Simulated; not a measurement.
# C₄H₁₀GaN: inputs that go wrong

Aim: try 3 inputs for C₄H₁₀GaN as typed, read how each ends, and find what has to change.

Method: the settings change from run to run; program: unnamed code, Gaussian basis.

**1. The geometry**

The structure was relaxed beforehand with PBE0-D4 in a triple-zeta def2 set.

SMILES `CC#[N+][GaH-]([CH3])[CH3]`, 16 atoms, charge 0, spin multiplicity 1.

Atoms are counted from 1 here; the program's logs count them from 0.

Bond lengths: C1–C2 1.444 Å, C1–H7 1.091 Å, C1–H8 1.091 Å, C1–H9 1.091 Å, C2–N3 1.144 Å, N3–Ga4 2.184 Å, Ga4–C5 1.988 Å, Ga4–C6 1.988 Å, Ga4–H10 1.586 Å, C5–H11 1.093 Å, C5–H12 1.094 Å, C5–H13 1.093 Å, C6–H14 1.093 Å, C6–H15 1.094 Å, C6–H16 1.093 Å. Angles: C2–C1–H7 109.8°, C2–C1–H8 109.8°, C2–C1–H9 109.7°, H7–C1–H8 109.2°, H7–C1–H9 109.2°, H8–C1–H9 109.2°, C1–C2–N3 179.9°, C2–N3–Ga4 179.5°, N3–Ga4–C5 98.0°, N3–Ga4–C6 98.0°, N3–Ga4–H10 96.4°, C5–Ga4–C6 118.6°, C5–Ga4–H10 118.2°, C6–Ga4–H10 118.2°, Ga4–C5–H11 111.6°, Ga4–C5–H12 110.0°, Ga4–C5–H13 111.9°, H11–C5–H12 107.4° and more.

**2. Input 1**

File in.yaml:

```yaml
crystal:
  periodic: [true, true, true]
  atoms:
    - {symbol: C, position_ang: [0.926599, -1.433142, 2.910523]}
    - {symbol: C, position_ang: [0.657379, -0.671627, 1.713368]}
    - {symbol: N, position_ang: [0.445625, -0.066270, 0.765733]}
    - {symbol: Ga, position_ang: [0.031517, 1.074478, -1.050548]}
    - {symbol: C, position_ang: [0.597490, -0.297127, -2.374065]}
    - {symbol: C, position_ang: [-1.912998, 1.368170, -0.757485]}
    - {symbol: H, position_ang: [-0.000572, -1.592744, 3.462823]}
    - {symbol: H, position_ang: [1.356043, -2.400001, 2.644220]}
    - {symbol: H, position_ang: [1.631026, -0.889952, 3.542169]}
    - {symbol: H, position_ang: [1.025512, 2.271114, -0.739551]}
    - {symbol: H, position_ang: [-0.017893, -1.198178, -2.307884]}
    - {symbol: H, position_ang: [0.492244, 0.097181, -3.389134]}
    - {symbol: H, position_ang: [1.643982, -0.582480, -2.242619]}
    - {symbol: H, position_ang: [-2.463494, 0.424073, -0.733264]}
    - {symbol: H, position_ang: [-2.327378, 1.967719, -1.573444]}
    - {symbol: H, position_ang: [-2.107884, 1.906287, 0.173259]}
basis:
  gaussian: {orbitals: 6-31G}
hamiltonian: {xc: {name: wB97X-V}}
accuracy: high
output: {forces: true}
```

On the command line:

```sh
dft run in.yaml --threads 4 --pin off --events-out ev --progress --plain --max-ram 11315MiB
```

Log:

```text
Error: YAML parse error: error: line 2 column 3: crystal: missing field `lattice` (a structure is typed as `lattice` and `atoms`, a molecule's as `atoms` in Å alone, or read from a run's directory, `checkpoint`)
 --> <input>:2:3
  |
1 | crystal:
2 |   periodic: [true, true, true]
  |   ^ crystal: missing field `lattice` (a structure is typed as `lattice` and `atoms`, a molecule's as `atoms` in Å alone, or read from a run's directory, `checkpoint`)
3 |   atoms:
4 |     - {symbol: C, position_ang: [0.926599, -1.433142, 2.910523]}
  |
```

It took 0.05 s on 4 threads of Arm Neoverse V1, shared host.

What is wrong: The program refused the input. The molecule is marked periodic without a cell. Cure: set periodic to false, or give a lattice.

**3. Input 2**

File in.yaml:

```yaml
crystal:
  periodic: [false, false, false]
  atoms:
    - {symbol: C, position_ang: [0.878788, -1.362267, 2.946884]}
    - {symbol: C, position_ang: [0.669750, -0.625838, 1.656262]}
    - {symbol: N, position_ang: [0.443846, -0.087244, 0.768541]}
    - {symbol: Ga, position_ang: [0.034499, 1.046753, -1.030370]}
    - {symbol: C, position_ang: [0.625284, -0.286030, -2.369454]}
    - {symbol: C, position_ang: [-1.881556, 1.464203, -0.780953]}
    - {symbol: H, position_ang: [0.007333, -1.572001, 3.506823]}
    - {symbol: H, position_ang: [1.359905, -2.404880, 2.610339]}
    - {symbol: H, position_ang: [1.645832, -0.912230, 3.587964]}
    - {symbol: H, position_ang: [1.049352, 2.290499, -0.715886]}
    - {symbol: H, position_ang: [-0.027728, -1.169387, -2.291057]}
    - {symbol: H, position_ang: [0.534320, 0.028515, -3.365302]}
    - {symbol: H, position_ang: [1.643622, -0.561968, -2.251610]}
    - {symbol: H, position_ang: [-2.504522, 0.430736, -0.745718]}
    - {symbol: H, position_ang: [-2.305613, 1.940999, -1.587780]}
    - {symbol: H, position_ang: [-2.079017, 1.907772, 0.178467]}
basis:
  gaussian: {orbitals: def2-mTZVP}
hamiltonian: {xc: {name: PBE0}, dispersion: d2}
scf: {lower_state_search: light}
```

Same command.

Log:

```text
Error: YAML parse error: error: line 22 column 45: hamiltonian.dispersion: `d2` is not `none`, `rvv10`, `d3bj`, `d3bjatm`, `d4` or a map `{method: …, s8: …, a1: …, a2_bohr: …}` (numbers without units, a2 in bohr) or `{method: …, functional: …}`
  --> <input>:22:45
   |
20 | basis:
21 |   gaussian: {orbitals: def2-mTZVP}
22 | hamiltonian: {xc: {name: PBE0}, dispersion: d2}
   |                                             ^ hamiltonian.dispersion: `d2` is not `none`, `rvv10`, `d3bj`, `d3bjatm`, `d4` or a map `{method: …, s8: …, a1: …, a2_bohr: …}` (numbers without units, a2 in bohr) or `{method: …, functional: …}`
23 | scf: {lower_state_search: light}
   |
```

Run time: 0.05 s. Hardware: 4 threads of Arm Neoverse V1, shared host.

Diagnosis: Refused before any calculation. d2 isn't among the dispersion terms that the program offers. Its coordinates are also moved off the relaxed structure (shortest distance 1.03 Å, against 1.09 Å), and have to be restored too. To mend it, name d3bj, d3bjatm, d4 or rvv10, or leave the key out.

**4. Input 3**

File in.yaml:

```yaml
crystal:
  periodic: [false, false, false]
  atoms:
    - {symbol: C, position_ang: [0.926599, -1.433142, 2.910523]}
    - {symbol: C, position_ang: [0.657379, -0.671627, 1.713368]}
    - {symbol: N, position_ang: [0.445625, -0.066270, 0.765733]}
    - {symbol: Ga, position_ang: [0.031517, 1.074478, -1.050548]}
    - {symbol: C, position_ang: [0.597490, -0.297127, -2.374065]}
    - {symbol: C, position_ang: [-1.912998, 1.368170, -0.757485]}
    - {symbol: H, position_ang: [-0.000572, -1.592744, 3.462823]}
    - {symbol: H, position_ang: [1.356043, -2.400001, 2.644220]}
    - {symbol: H, position_ang: [1.631026, -0.889952, 3.542169]}
    - {symbol: H, position_ang: [1.025512, 2.271114, -0.739551]}
    - {symbol: H, position_ang: [-0.017893, -1.198178, -2.307884]}
    - {symbol: H, position_ang: [0.492244, 0.097181, -3.389134]}
    - {symbol: H, position_ang: [1.643982, -0.582480, -2.242619]}
    - {symbol: H, position_ang: [-2.463494, 0.424073, -0.733264]}
    - {symbol: H, position_ang: [-2.327378, 1.967719, -1.573444]}
    - {symbol: H, position_ang: [-2.107884, 1.906287, 0.173259]}
basis:
  gaussian: {orbitals: def2-SVPD, final_grid: {core_spheres: 5, valence_spheres: 4, degree: 11}}
magnetization: {spin_polarized: true, initial_magnetization: 1}
hamiltonian: {xc: {name: B3LYP5}}
```

Launched as before.

Log:

```text
Error: a molecule whose nuclei and cores have a total charge of 72 cannot have a net charge of 0 together with 1 unpaired electrons
```

It took 0.05 s on 4 threads of Arm Neoverse V1, shared host.

**Diagnosis.** Refused before any calculation. The number of unpaired electrons doesn't fit the electron count. Cure: make charge and initial_magnetization agree: an even electron count takes an even number of unpaired electrons.

**5. Summary**

```
input             level    ended                                                            cause    time
    1     wB97X-V/6-31G  refused                   the molecule is marked periodic without a cell  0.05 s
    2   PBE0/def2-mTZVP  refused      d2 isn't among the dispersion terms that the program offers  0.05 s
    3  B3LYP5/def2-SVPD  refused  the number of unpaired electrons doesn't fit the electron count  0.05 s
```

In words: 3 refused. A refusal costs next to no computing time.
